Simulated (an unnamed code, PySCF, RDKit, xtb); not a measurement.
# GaSbHO−: a search for the lowest isomer, part 2 of 2

Only the formula GaSbHO− is given (charge -1). Aim: find the structure of lowest free energy at 298.15 K, then its properties.

xtb, the unnamed code and PySCF; isolated molecules. Earlier steps stand in the parts before.

### 12 c267a at CCSD(T)/def2-SVPD

input.yaml

```yaml
crystal:
  periodic: [false, false, false]
  atoms:
    - {symbol: Ga, position_ang: [-1.662993, -1.679871, -1.177718]}
    - {symbol: O, position_ang: [-2.669643, -2.243214, -2.416120]}
    - {symbol: Sb, position_ang: [-0.210379, -0.767392, 0.642806]}
    - {symbol: H, position_ang: [0.436480, -2.367162, 0.779297]}
basis:
  gaussian: {orbitals: def2-SVPD}
correlation: {method: ccsd_t, frozen_orbitals: {Sb: 4, Ga: 9, O: 1, H: 0}}
total_charge: -1
```

On the command line:

```sh
$ dft run input.yaml --threads 1 --pin off --max-ram 2610MiB --events-out events.jsonl --progress --plain --runs-dir runs
```

Output (excerpt; [...] marks lines left out):

```text
Warning: RAYON_NUM_THREADS=1 ignored (pool sized by the plan → 1); use --threads N
Functional definition: HF
  name "HF"
[...]
1076 factors; integrals over basis functions are off by at most 5.2e-4 eV
[...]
mean field -60890.28443165 eV, -2237.6766799459 hartree, gradient 2.8e-6 eV, S^2 0.000000; 0 other end points of the search recorded, 0 dependent functions left out
14 core orbitals not correlated: weight in the atoms' cores, before any rotation towards them, 1.000 or more for the frozen orbitals, at most 0.000 for the correlated occupied ones
reference -60890.28443165 eV, -2237.6766799459 hartree; 18, 18 occupied and 69, 69 virtual orbitals, 1076 factors
second order -15.24785553 eV of doubles, -0.00000000 eV of singles
cycle   1  -14.18219284 eV  change     1.1e0 eV  update   1.9e-1
[...]
cycle  12  -15.04063696 eV  change    2.7e-5 eV  update   1.9e-5
perturbative correction -0.71735930 eV, -0.0263624682 hartree
Total energy: -60906.04242791 eV, -2238.2557756275 hartree
```

It took 48 s on 1 thread of AMD EPYC (Zen 3), shared host; peak memory 0.45 GiB.

### 13 Free energies and the winner

Energies in kcal/mol from c691; G adds the thermal terms to the CCSD(T)/def2-SVPD + MP2/def2-TZVPPD - MP2/def2-SVPD energy. The columns left of the relaxed level are at the tight-binding geometries.

```csv
label,SMILES,spin,GFN2-xTB,HF/STO-3G,r2SCAN-D4/def2-SVPD,"r2SCAN-D4/def2-SVPD, relaxed",HF/def2-SVPD,MP2/def2-SVPD,CCSD(T)/def2-SVPD + MP2/def2-TZVPPD - MP2/def2-SVPD,G,share at equilibrium,T1
c691,[OH][Ga][Sb] ‡,singlet,0.0,0.0,0.0,0.0,0.0,0.0,0.0,0.0,100.0 %,0.017
c267a,[O][Ga][SbH] ‡,singlet,3.1,-24.8,7.0,11.5,20.9,10.3,12.2,9.4,< 0.1 %,0.021
c606a,[Ga][O][SbH-],singlet,1.0,-0.6,15.1,25.2,21.3,26.4,23.0,19.0,< 0.1 %,0.022
```

‡ marks the bonded skeleton alone, with all bonds drawn single: no Lewis structure was assigned that passes a check against the bond lengths.

Lowest found: c691, `[OH][Ga][Sb]` ‡, a singlet. Bond lengths: Ga1–O2 1.846 Å, Ga1–Sb3 2.359 Å, O2–H4 0.965 Å. Angles: O2–Ga1–Sb3 179.7°, Ga1–O2–H4 110.2°.

```xyz
4

Ga    0.5393    0.2223   -0.0999
O     0.8271    2.0174   -0.4212
Sb    0.1622   -2.0716    0.3006
H     0.2617    2.3223   -1.1410
```

‡ marks the bonded skeleton alone, with all bonds drawn single: no Lewis structure was assigned that passes a check against the bond lengths.

### 14 Density, orbitals and dipole (PBE0/def2-TZVPD)

input.yaml

```yaml
crystal:
  periodic: [false, false, false]
  atoms:
    - {symbol: Ga, position_ang: [0.539319, 0.222314, -0.099896]}
    - {symbol: O, position_ang: [0.827111, 2.017385, -0.421182]}
    - {symbol: Sb, position_ang: [0.162189, -2.071557, 0.300596]}
    - {symbol: H, position_ang: [0.261682, 2.322269, -1.141017]}
basis:
  gaussian: {orbitals: def2-TZVPD}
hamiltonian: {xc: pbe0}
total_charge: -1
output: {forces: true, orbitals: {seedname: orbitals}}
```

On the command line:

```sh
$ dft run input.yaml --threads 1 --pin off --max-ram 2610MiB --events-out events.jsonl --progress --plain --runs-dir runs
```

Output (excerpt; [...] marks lines left out):

```text
Warning: RAYON_NUM_THREADS=1 ignored (pool sized by the plan → 1); use --threads N
Functional definition: PBE0
  name "PBE0"
[...]
1142 factors; their error is unknown
[...]
mean field -60973.50767229 eV, -2240.7350776288 hartree, gradient 3.7e-5 eV, S^2 0.000000; 0 other end points of the search recorded, 0 dependent functions left out
[...]
reference -60973.50770393 eV, -2240.7350787916 hartree; 32, 32 occupied and 127, 127 virtual orbitals, 1142 factors
Total energy: -60973.50770393 eV, -2240.7350787916 hartree
Atom 0 at     0.539319     0.222314    -0.099896 Å, force     0.041737     0.312096    -0.064807 eV/Å
Atom 1 at     0.827111     2.017385    -0.421182 Å, force    -0.176000    -0.182964    -0.126109 eV/Å
Atom 2 at     0.162189    -2.071557     0.300596 Å, force    -0.004771    -0.037956     0.008201 eV/Å
Atom 3 at     0.261682     2.322269    -1.141017 Å, force     0.139034    -0.091175     0.182716 eV/Å
Dipole moment:    -0.102716     0.326480    -0.226362 e Å
```

It took 15 s on 1 thread of AMD EPYC (Zen 3), shared host; peak memory 0.36 GiB.

### 15 Frequencies after a tight-binding relaxation (GFN2-xTB)

start.xyz

```xyz
4
c691
Ga     0.539319     0.222314    -0.099896
O      0.827111     2.017385    -0.421182
Sb     0.162189    -2.071557     0.300596
H      0.261682     2.322269    -1.141017
```

On the command line:

```sh
$ xtb start.xyz --gfn 2 --ohess tight --chrg -1
```

Output (excerpt; [...] marks lines left out):

```text
* xtb version 6.7.1
[...]
          :  # basis functions                  25          :
[...]
          :  # electrons                        16          :
[...]
          :  Hamiltonian                  GFN2-xTB          :
[...]
          :  net charge                         -1          :
          :  unpaired electrons                  0          :
[...]
   *** convergence criteria satisfied after 17 iterations ***
[...]
   *** GEOMETRY OPTIMIZATION CONVERGED AFTER 25 ITERATIONS ***
[...]
   *** convergence criteria satisfied after 3 iterations ***
[...]
         ::                     SUMMARY                     ::
         :::::::::::::::::::::::::::::::::::::::::::::::::::::
         :: total energy              -8.233123070580 Eh    ::
         :: gradient norm              0.000055487456 Eh/a0 ::
         :: HOMO-LUMO gap              1.554241908933 eV    ::
         ::.................................................::
         :: SCC energy                -8.264820025066 Eh    ::
         :: -> isotropic ES            0.070966321422 Eh    ::
         :: -> anisotropic ES         -0.000135973670 Eh    ::
         :: -> anisotropic XC         -0.005508884513 Eh    ::
         :: -> dispersion             -0.002151697875 Eh    ::
         :: repulsion energy           0.031696954486 Eh    ::
         :: add. restraining           0.000000000000 Eh    ::
         :: total charge              -1.000000000000 e     ::
         :::::::::::::::::::::::::::::::::::::::::::::::::::::
[...]
         8        2.0000           -0.1428027              -3.8859 (HOMO)
         9                         -0.0856854              -2.3316 (LUMO)
[...]
     #   Z          covCN         q      C6AA      α(0)
     1  31 Ga       1.697    -0.004   220.838    33.451
     2   8 O        1.563    -0.522    23.443     6.533
     3  51 Sb       0.941    -0.700   519.415    45.432
Molecule has the following symmetry elements: (sigma)
It seems to be the Cs point group
     4   1 H        0.806     0.227     0.989     1.562
[...]
          | TOTAL ENERGY               -8.233123070580 Eh   |
          | TOTAL ENTHALPY             -8.215121650654 Eh   |
          | TOTAL FREE ENERGY          -8.251333265554 Eh   |
          | GRADIENT NORM               0.000055517460 Eh/α |
[...]
```

### 16 Electronic excitations (TD-PBE0/def2-SVPD)

An in-house driver calls PySCF's response routines at TD-PBE0/def2-SVPD; it has no typed input.

Output:

```text
coarse grid: 23096 points
cycle   1  E = -2238.2508630039  dE = -2.383e+01  |g| = 2.741e+00  |ddm| = 1.290e+01
cycle   2  E = -2232.2700463507  dE =  5.981e+00  |g| = 5.156e+00  |ddm| = 2.639e+01
cycle   3  E = -2240.1657129240  dE = -7.896e+00  |g| = 9.505e-01  |ddm| = 2.380e+01
cycle   4  E = -2239.6434404757  dE =  5.223e-01  |g| = 1.514e+00  |ddm| = 3.030e+00
cycle   5  E = -2240.3786061964  dE = -7.352e-01  |g| = 2.626e-01  |ddm| = 1.868e+00
cycle   6  E = -2240.3730225589  dE =  5.584e-03  |g| = 2.149e-01  |ddm| = 5.722e-01
cycle   7  E = -2240.3935528515  dE = -2.053e-02  |g| = 2.775e-02  |ddm| = 3.463e-01
cycle   8  E = -2240.3939000023  dE = -3.472e-04  |g| = 7.411e-03  |ddm| = 6.369e-02
cycle   9  E = -2240.3939062088  dE = -6.206e-06  |g| = 2.329e-03  |ddm| = 1.136e-02
final grid: 43920 points
cycle  10  E = -2240.3939241285  dE =  8.893e-06  |g| = 4.692e-03  |ddm| = 1.241e-02
cycle  11  E = -2240.3938660228  dE =  5.811e-05  |g| = 1.209e-02  |ddm| = 2.944e-02
cycle  12  E = -2240.3939352887  dE = -6.927e-05  |g| = 1.073e-03  |ddm| = 2.062e-02
cycle  13  E = -2240.3939355028  dE = -2.142e-07  |g| = 1.564e-04  |ddm| = 1.144e-03
cycle  14  E = -2240.3939355080  dE = -5.145e-09  |g| = 2.935e-05  |ddm| = 2.064e-04
cycle  15  E = -2240.3939355081  dE = -1.637e-10  |g| = 4.481e-06  |ddm| = 3.977e-05
converged SCF energy = -2240.3939355081

Static polarisability (au): isotropic 131.491, principal 113.855 116.670 163.948

Singlet excitations
state   eV       nm        f      main configurations
  1   1.8854    657.6   0.02095   H->L 0.98
  2   1.9627    631.7   0.03007   H-1->L 0.98
  3   2.7756    446.7   0.00041   H->L+1 0.94
  4   3.0029    412.9   0.00122   H-1->L+1 0.56, H->L+2 0.43
  5   3.0969    400.3   0.00000   H-1->L+2 0.95
  6   3.5498    349.3   0.00286   H->L+3 0.96
  7   3.5995    344.4   0.00467   H-1->L+3 0.89
  8   3.9234    316.0   0.09026   H->L+2 0.38, H-1->L+1 0.27, H-2->L 0.21

Triplet excitations (Tamm-Dancoff, eV): 1.5606 1.6093 2.1686
```

The roots found:

```csv
excited state,energy (eV),strength
1,1.885,0.0209
2,1.963,0.0301
3,2.776,0.0004
4,3.003,0.0012
5,3.097,0.0000
6,3.550,0.0029
7,3.599,0.0047
8,3.923,0.0903
```

### 17 One electron fewer at the same geometry (PBE0/def2-TZVPD)

input.yaml, as its differences from that of step 14:

```diff
@@ -8,5 +8,8 @@
 basis:
-  gaussian: {orbitals: def2-TZVPD}
-hamiltonian: {xc: pbe0}
-total_charge: -1
-output: {forces: true, orbitals: {seedname: orbitals}}
+  gaussian:
+    orbitals: def2-TZVPD
+magnetization:
+  spin_polarized: true
+  initial_magnetization: 1
+hamiltonian:
+  xc: {name: PBE0}
```

On the command line:

```sh
$ dft run input.yaml --threads 1 --pin off --max-ram 2610MiB --events-out events.jsonl --progress --plain --runs-dir runs
```

Output:

```text
Warning: RAYON_NUM_THREADS=1 ignored (pool sized by the plan → 1); use --threads N
[... 2 set-up lines as earlier in the session ...]
  parameter a = 0.25
  parameter kappa = 0.804
  parameter beta = 0.06672455060314922
  exchange = (1 - a)*pbe_x(kappa = kappa, mu = beta*pi^2/3) + a*exact_x
  correlation = pbe_c(beta = beta)
1142 factors; their error is unknown
mean field evaluation 1: about -60965.2310 eV, gradient 4.3e1 eV
mean field evaluation 2: about -60913.5546 eV, gradient 1.1e2 eV
mean field evaluation 4: about -60970.3895 eV, gradient 1.3e1 eV
mean field evaluation 8: about -60971.1528 eV, gradient 1.5e-1 eV
mean field evaluation 16: about -60971.4901 eV, gradient 6.1e-3 eV
mean field evaluation 32: about -60971.4902 eV, gradient 7.3e-5 eV
mean field -60971.49019330 eV, -2240.6609366435 hartree, gradient 7.7e-6 eV, S^2 0.754882; 3 other end points of the search recorded, 0 dependent functions left out
reference -60971.49022527 eV, -2240.6609378182 hartree; 32, 31 occupied and 127, 128 virtual orbitals, 1142 factors
Total energy: -60971.49022527 eV, -2240.6609378182 hartree
```

It took 90 s on 1 thread of AMD EPYC (Zen 3), shared host; peak memory 0.73 GiB.

Difference from the parent: 2.02 eV.

### 18 The triplet at the same geometry (PBE0/def2-TZVPD)

input.yaml

```yaml
crystal:
  periodic: [false, false, false]
  atoms:
    - symbol: Ga
      position_ang: [0.539319, 0.222314, -0.099896]
    - symbol: O
      position_ang: [0.827111, 2.017385, -0.421182]
    - symbol: Sb
      position_ang: [0.162189, -2.071557, 0.300596]
    - symbol: H
      position_ang: [0.261682, 2.322269, -1.141017]
basis:
  gaussian:
    orbitals: def2-TZVPD
total_charge: -1
magnetization:
  spin_polarized: true
  initial_magnetization: 2
hamiltonian:
  xc: {name: PBE0}
```

On the command line:

```sh
$ dft run input.yaml --threads 1 --pin off --max-ram 2610MiB --events-out events.jsonl --progress --plain --runs-dir runs
```

Output (excerpt; [...] marks lines left out):

```text
Warning: RAYON_NUM_THREADS=1 ignored (pool sized by the plan → 1); use --threads N
[... 7 set-up lines as earlier in the session ...]
1142 factors; their error is unknown
mean field evaluation 1: about -60970.0283 eV, gradient 2.0e1 eV
mean field evaluation 2: about -60966.7198 eV, gradient 3.5e1 eV
mean field evaluation 4: about -60971.5434 eV, gradient 2.2e0 eV
mean field evaluation 8: about -60971.5709 eV, gradient 1.1e-1 eV
mean field evaluation 16: about -60971.9086 eV, gradient 3.2e-3 eV
mean field evaluation 32: about -60971.9086 eV, gradient 2.4e-5 eV
mean field evaluation 64: about -60971.8533 eV, gradient 1.8e-6 eV
mean field -60971.90855734 eV, -2240.6763112381 hartree, gradient 3.4e-6 eV, S^2 2.004710; 8 other end points of the search recorded, 0 dependent functions left out
reference -60971.90858743 eV, -2240.6763123440 hartree; 33, 31 occupied and 126, 128 virtual orbitals, 1142 factors
Total energy: -60971.90858743 eV, -2240.6763123440 hartree
```

It took 2.6 min on 1 thread of AMD EPYC (Zen 3), shared host; peak memory 0.73 GiB.

It lies 1.60 eV above the singlet.

### 19 Stability of the closed-shell solution (PBE0/def2-SVP)

calc.py

```python
# GaHOSb
from pyscf import gto, dft

system = gto.Mole()
system.atom = 'Ga 0.539319 0.222314 -0.099896; O 0.827111 2.017385 -0.421182; Sb 0.162189 -2.071557 0.300596; H 0.261682 2.322269 -1.141017'
system.max_memory = 1860
system.ecp = {'Sb': 'def2-svp'}
system.verbose = 3
system.charge = -1
system.spin = 0
system.basis = 'def2-svp'
system.build()

mf = dft.RKS(system, xc='pbe0')
mf = mf.density_fit(auxbasis='def2-universal-jkfit')
mf.grids.level = 3
mf.max_cycle = 100
mf.kernel()
if not mf.converged:
    mf = mf.newton().run(mf.mo_coeff, mf.mo_occ)

e_tot = mf.e_tot
print('E = %.10f Eh' % e_tot)
mo_i, mo_e, stable_i, stable_e = mf.stability(internal=True, external=True, return_status=True)
print('stable: internal', stable_i, 'external', stable_e)
```

On the command line:

```sh
$ OMP_NUM_THREADS=1 python calc.py
```

Output:

```text
converged SCF energy = -2240.37428906387
E = -2240.3742890639 Eh
<class 'pyscf.df.df_jk.DFRKS'> wavefunction is stable in the internal stability analysis
<class 'pyscf.df.df_jk.DFRKS'> wavefunction is stable in the real -> complex stability analysis
<class 'pyscf.df.df_jk.DFRKS'> wavefunction is stable in the RHF/RKS -> UHF/UKS stability analysis
stable: internal True external True
```

### 20 Outcome

This closing draws on all 2 parts.

| quantity | value |
| --- | --- |
| lowest structure found | [OH][Ga][Sb] ‡, singlet |
| next finalist | [O][Ga][SbH] ‡, singlet, 9.4 kcal/mol higher in G |
| share at equilibrium, among the finalists | 100.0 % |
| funnel | 17 starts, 8 minima at GFN2-xTB, 9 screening runs, 1 rescued, 5 relaxed, 3 ranked |
| harmonic wavenumbers, lowest and highest (r2SCAN-D4/def2-SVPD) | 104 and 3849 cm⁻¹ |
| rotational constants, same geometry | 20.72, 0.03978, 0.0397 cm⁻¹ |
| HOMO energy (PBE0/def2-TZVPD) | -0.35 eV |
| LUMO energy (PBE0/def2-TZVPD) | 2.54 eV |
| HOMO–LUMO gap (to an unbound level, set by the basis) (PBE0/def2-TZVPD) | 2.90 eV |
| lowest excitation (TD-PBE0/def2-SVPD) | 1.89 eV (f = 0.021) |
| strongest of the states computed, same level | 3.92 eV (f = 0.090) |
| lowest triplet excitation, same level, Tamm-Dancoff | 1.56 eV |
| vertical detachment energy | 2.02 eV |
| vertical triplet less singlet | +1.60 eV |

In words: The lowest structure found is `[OH][Ga][Sb]` ‡. The margin of 9.4 kcal/mol over the next finalist is beyond the usual error of the last level; it says nothing of structures that weren't ranked. GFN2-xTB, r2SCAN-D4/def2-SVPD, r2SCAN-D4/def2-SVPD, relaxed, HF/def2-SVPD and MP2/def2-SVPD already put its bonding pattern lowest among the structures in one piece; HF/STO-3G favours the singlet [O][Ga][SbH] ‡. A large T1 diagnostic among the finalists warns that one reference determinant may not suffice. It concerns: the finalist [O][Ga][SbH] ‡ (singlet); the finalist [Ga][O][SbH-] (singlet). Spin-orbit coupling, which matters for elements this heavy, is left out. In an anion, excitations above the detachment energy lie in the continuum and hang on the basis, so they needn't be bound states. Lowest found is not proven lowest: the search is finite, and each finalist counts with one conformer.

‡ marks the bonded skeleton alone, with all bonds drawn single: no Lewis structure was assigned that passes a check against the bond lengths.
